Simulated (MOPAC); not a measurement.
# PM6 (COSMO ethanol) run of GaBNH5O (SMILES OB[NH][GaH2])

What is the energy change on altering one bond length of GaBNH5O at PM6 (COSMO ethanol)? 

Program for the calculation: MOPAC 23.2.5.

4 further runs of the same task are left out: 3 that didn't finish, 1 set aside as unsound or not needed.

## (1) Starting point

GaBNH5O has 9 atoms, charge 0, and is taken as a singlet. SMILES: `OB[NH][GaH2]`. The shape comes from GFN2-xTB, which is rough for such elements, and wasn't checked as a minimum. This is one conformer, not always the lowest.

Bond lengths: O1–B2 1.425 Å, B2–N3 1.383 Å, O1–Ga4 2.109 Å, N3–Ga4 1.909 Å, O1–H5 0.959 Å, B2–H6 1.171 Å, N3–H7 1.008 Å, Ga4–H8 1.551 Å, Ga4–H9 1.551 Å. Some angles: O1–B2–N3 108.3°, B2–O1–Ga4 86.7°, B2–N3–Ga4 96.3°, O1–Ga4–N3 68.8°, O1–B2–H6 121.3°, N3–B2–H6 130.4°, B2–O1–H5 117.5°, Ga4–O1–H5 155.8°, B2–N3–H7 122.5°, Ga4–N3–H7 141.2°.

## (2) The charge distribution at PM6 (COSMO ethanol)

Contents of mol.xyz:

```xyz
9
BGaH5NO
O     -0.747570     0.872830    -0.325780
B      0.340850     0.900220     0.593130
N      0.905720    -0.361120     0.633530
Ga    -0.278010    -1.159840    -0.633610
H     -1.237600     1.686570    -0.457040
H      0.623880     1.877710     1.172980
H      1.694540    -0.583330     1.220180
H     -1.491500    -1.961580    -0.095580
H      0.189690    -1.271460    -2.107810
```

Contents of run.mop:

```
PM6 MULLIK PL 1SCF LOCALIZE MULLIK CHARGE=0 EPS=24.9 AUX(PRECISION=6) T=10M THREADS=1
BGaH5NO

O  -0.74757 1  0.87283 1 -0.32578 1
B   0.34085 1  0.90022 1  0.59313 1
N   0.90572 1 -0.36112 1  0.63353 1
Ga -0.27801 1 -1.15984 1 -0.63361 1
H  -1.23760 1  1.68657 1 -0.45704 1
H   0.62388 1  1.87771 1  1.17298 1
H   1.69454 1 -0.58333 1  1.22018 1
H  -1.49150 1 -1.96158 1 -0.09558 1
H   0.18969 1 -1.27146 1 -2.10781 1
```

Started as:

```
obabel mol.xyz -omop -xk "PM6 MULLIK PL 1SCF LOCALIZE MULLIK CHARGE=0 EPS=24.9 AUX(PRECISION=6) T=10M THREADS=1" -O run.mop
mopac run.mop
```

run.out:

```text
MOPAC v23.2.5
PM6 CALCULATION RESULTS
[...]
           Empirical Formula: H5 N O B Ga  =     9 atoms
      MOLECULAR POINT GROUP   :   Cs
[...]
     SCF FIELD WAS ACHIEVED
[...]
          FINAL HEAT OF FORMATION =        -51.21589 KCAL/MOL =    -214.28730 KJ/MOL
          VAN DER WAALS AREA      =        107.01 SQUARE ANGSTROMS
          DIELECTRIC ENERGY       =         -0.26848 EV
          COSMO AREA              =        107.01 SQUARE ANGSTROMS
          COSMO VOLUME            =         91.36 CUBIC ANGSTROMS
          IONIZATION POTENTIAL    =         10.036766 EV
          HOMO LUMO ENERGIES (EV) =        -10.037  0.249
          NO. OF FILLED LEVELS    =         11
          MOLECULAR WEIGHT        =        115.5906         POINT GROUP:  Cs
[...]
                             CARTESIAN COORDINATES
   1    O       -0.747570000     0.872830000    -0.325780000
   2    B        0.340850000     0.900220000     0.593130000
   3    N        0.905720000    -0.361120000     0.633530000
   4   Ga       -0.278010000    -1.159840000    -0.633610000
   5    H       -1.237600000     1.686570000    -0.457040000
   6    H        0.623880000     1.877710000     1.172980000
   7    H        1.694540000    -0.583330000     1.220180000
   8    H       -1.491500000    -1.961580000    -0.095580000
   9    H        0.189690000    -1.271460000    -2.107810000
           Empirical Formula: H5 N O B Ga  =     9 atoms
      MOLECULAR POINT GROUP   :   Cs
[...]
              NET ATOMIC CHARGES AND DIPOLE CONTRIBUTIONS
  ATOM NO.   TYPE          CHARGE      No. of ELECS.   s-Pop       p-Pop
    1          O          -0.497911        6.4979     1.65286     4.84505
    2          B           0.091595        2.9084     1.01446     1.89395
    3          N          -0.459375        5.4594     1.49045     3.96893
    4         Ga          -0.196707        3.1967     1.27887     1.91784
    5          H           0.393447        0.6066     0.60655
    6          H           0.088665        0.9113     0.91134
    7          H           0.292126        0.7079     0.70787
    8          H           0.144165        0.8558     0.85583
    9          H           0.143996        0.8560     0.85600
 DIPOLE           X         Y         Z       TOTAL
 POINT-CHG.    -0.395     1.132     0.065     1.201
 HYBRID         0.028     0.556     0.211     0.596
 SUM           -0.367     1.688     0.275     1.750
[...]
 * JOB ENDED NORMALLY *
[...]
```

Wall time 0.04 s (1 thread of Arm Neoverse N1, shared host).

Atomic charges (e):

| atom | program's own | Mulliken |
| --- | --- | --- |
| O1 | -0.498 | -0.583 |
| B2 | +0.092 | +0.180 |
| N3 | -0.459 | -0.668 |
| Ga4 | -0.197 | -0.192 |
| H5 | +0.393 | +0.429 |
| H6 | +0.089 | +0.126 |
| H7 | +0.292 | +0.357 |
| H8 | +0.144 | +0.175 |
| H9 | +0.144 | +0.175 |

## (3) The distorted shape at the same level

Contents of mol.xyz:

```xyz
9
PM6 properties
O     -0.502751     0.466285    -0.260202
B      0.585669     0.493675     0.658708
N      1.150539    -0.767665     0.699108
Ga    -0.033191    -1.566385    -0.568032
H     -1.237600     1.686570    -0.457040
H      0.868699     1.471165     1.238558
H      1.939359    -0.989875     1.285758
H     -1.246681    -2.368125    -0.030002
H      0.434509    -1.678005    -2.042232
```

Contents of job.mop:

```
PM6 MULLIK PL LOCALIZE EPS=24.9 MULLIK 1SCF AUX(PRECISION=6) T=10M THREADS=1
PM6 properties

O  -0.50275 1  0.46629 1 -0.26020 1
B   0.58567 1  0.49367 1  0.65871 1
N   1.15054 1 -0.76767 1  0.69911 1
Ga -0.03319 1 -1.56638 1 -0.56803 1
H  -1.23760 1  1.68657 1 -0.45704 1
H   0.86870 1  1.47117 1  1.23856 1
H   1.93936 1 -0.98987 1  1.28576 1
H  -1.24668 1 -2.36813 1 -0.03000 1
H   0.43451 1 -1.67800 1 -2.04223 1
```

Started as:

```
obabel mol.xyz -omop -xk "PM6 MULLIK PL LOCALIZE EPS=24.9 MULLIK 1SCF AUX(PRECISION=6) T=10M THREADS=1" -O job.mop
mopac job.mop
```

job.out:

```text
MOPAC v23.2.5
PM6 CALCULATION RESULTS
[...]
           Empirical Formula: H5 N O B Ga  =     9 atoms
      MOLECULAR POINT GROUP   :   Cs
[...]
     SCF FIELD WAS ACHIEVED
[...]
          FINAL HEAT OF FORMATION =        -14.63816 KCAL/MOL =     -61.24608 KJ/MOL
          VAN DER WAALS AREA      =        110.84 SQUARE ANGSTROMS
          DIELECTRIC ENERGY       =         -0.81718 EV
          COSMO AREA              =        110.84 SQUARE ANGSTROMS
          COSMO VOLUME            =         94.51 CUBIC ANGSTROMS
          IONIZATION POTENTIAL    =          9.752254 EV
          HOMO LUMO ENERGIES (EV) =         -9.752 -0.067
          NO. OF FILLED LEVELS    =         11
          MOLECULAR WEIGHT        =        115.5906         POINT GROUP:  Cs
[...]
                             CARTESIAN COORDINATES
   1    O       -0.502750000     0.466290000    -0.260200000
   2    B        0.585670000     0.493670000     0.658710000
   3    N        1.150540000    -0.767670000     0.699110000
   4   Ga       -0.033190000    -1.566380000    -0.568030000
   5    H       -1.237600000     1.686570000    -0.457040000
   6    H        0.868700000     1.471170000     1.238560000
   7    H        1.939360000    -0.989870000     1.285760000
   8    H       -1.246680000    -2.368130000    -0.030000000
   9    H        0.434510000    -1.678000000    -2.042230000
           Empirical Formula: H5 N O B Ga  =     9 atoms
      MOLECULAR POINT GROUP   :   Cs
[...]
              NET ATOMIC CHARGES AND DIPOLE CONTRIBUTIONS
  ATOM NO.   TYPE          CHARGE      No. of ELECS.   s-Pop       p-Pop
    1          O          -0.637608        6.6376     1.76828     4.86933
    2          B           0.053867        2.9461     1.01639     1.92974
    3          N          -0.461729        5.4617     1.49190     3.96983
    4         Ga          -0.214769        3.2148     1.27173     1.94304
    5          H           0.623265        0.3767     0.37673
    6          H           0.082592        0.9174     0.91741
    7          H           0.281480        0.7185     0.71852
    8          H           0.136611        0.8634     0.86339
    9          H           0.136291        0.8637     0.86371
 DIPOLE           X         Y         Z       TOTAL
 POINT-CHG.    -2.098     3.660    -0.492     4.247
 HYBRID         0.144     0.435     0.266     0.530
 SUM           -1.954     4.095    -0.226     4.543
[...]
 * JOB ENDED NORMALLY *
[...]
```

Run time: 0.04 s. Hardware: 1 thread of Arm Neoverse N1, shared host.

Atomic charges (e):

| atom | program's own | Mulliken |
| --- | --- | --- |
| O1 | -0.638 | -0.699 |
| B2 | +0.054 | +0.140 |
| N3 | -0.462 | -0.666 |
| Ga4 | -0.215 | -0.209 |
| H5 | +0.623 | +0.638 |
| H6 | +0.083 | +0.120 |
| H7 | +0.281 | +0.345 |
| H8 | +0.137 | +0.166 |
| H9 | +0.136 | +0.166 |

## (4) Summary of results

At PM6 (COSMO ethanol):

| quantity | value |
| --- | --- |
| first shape: dipole moment | 1.75 D |
| first shape: HOMO energy | -10.04 eV |
| first shape: LUMO energy | 0.25 eV |
| first shape: HOMO–LUMO gap | 10.29 eV |
| first shape: heat of formation | -51.2 kcal/mol |
| distorted shape: dipole moment | 4.54 D |
| distorted shape: HOMO energy | -9.75 eV |
| distorted shape: LUMO energy | -0.07 eV |
| distorted shape: HOMO–LUMO gap | 9.69 eV |
| distorted shape: heat of formation | -14.6 kcal/mol |
| energy change with the O1–H5 bond stretched from 0.959 to 1.438 Å | 1.586 eV |

What this shows: With the O1–H5 bond stretched from 0.959 to 1.438 Å the energy rises by 1.59 eV (37 kcal/mol). The first shape isn't relaxed at this level, so the change isn't measured from a minimum. Mulliken charges (first shape) run from -0.67 on N3 to +0.43 on H5. Mulliken charges (distorted shape) run from -0.70 on O1 to +0.64 on H5.
